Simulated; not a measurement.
# BaH4 (tetrahydride): the structure under pressure

Computed with an electronic-structure code (DFT PBE, scalar-relativistic, plane waves, PAW, unless a step's input says otherwise).

### 1 Starting point

The structure is tetragonal, space group I4/mmm (No. 139). The conventional cell has a = 3.250 Å, b = 3.250 Å, c = 7.050 Å, α = 90.00°, β = 90.00°, γ = 90.00°. Ba (site symmetry 4/mmm) is surrounded by 16 H at 2.33 to 2.40 Å. H (site symmetry -4m2) has 8 H at 2.13 to 2.30 Å and 4 Ba at 2.40 Å as nearest neighbours. H (site symmetry 4mm) has 1 H at 0.78 Å as nearest neighbours.

As a file:

```cif
data_structure
_symmetry_space_group_name_H-M 'I4/mmm'
_symmetry_Int_Tables_number 139
_cell_length_a 3.2500
_cell_length_b 3.2500
_cell_length_c 7.0500
_cell_angle_alpha 90.000
_cell_angle_beta 90.000
_cell_angle_gamma 90.000
_cell_volume 74.47
loop_
_atom_site_label
_atom_site_type_symbol
_atom_site_symmetry_multiplicity
_atom_site_Wyckoff_symbol
_atom_site_fract_x
_atom_site_fract_y
_atom_site_fract_z
_atom_site_occupancy
Ba1 Ba 2 a 0.00000 0.00000 0.00000 1
H1 H 4 d 0.00000 0.50000 0.25000 1
H2 H 4 e 0.00000 0.00000 0.44500 1
```

### 2 Cell and atoms relaxed at 45 GPa

The input, input.yaml:

```yaml
crystal:
  lattice:
    - [-1.625, 1.625, 3.525]
    - [1.625, -1.625, 3.525]
    - [1.625, 1.625, -3.525]
  atoms:
    - { symbol: Ba, position: [0.0, 0.0, 0.0] }
    - { symbol: H, position: [0.75, 0.25, 0.5] }
    - { symbol: H, position: [0.25, 0.75, 0.5] }
    - { symbol: H, position: [0.445, 0.445, 0.0] }
    - { symbol: H, position: [0.555, 0.555, 0.0] }
scf:
  occupations: { method: gaussian, width: 0.03 }
output:
  forces: true
  stress: true
  eigenvalues: true
  write_density: true
  write_potential: true
  elf: true
  volumetric_format: npy
hamiltonian:
  xc: pbe
basis:
  ecutwfc: 600
kpoints:
  mp_grid: { grid: [10, 10, 10] }
relax:
  f_tol: 0.002
  max_steps: 60
  cell: { stress_tol: 0.03, p_target: 45 }
```

Started as:

```
$ dft run input.yaml --threads 1 --pin off --max-ram 2867MiB --backend cpu --events-out ev --progress --plain --runs-dir out
```

Q: Estimate wall time and peak memory on 1 thread of Intel Xeon at 2.30GHz, shared host.

About 58 s, with a peak of 0.47 GiB.
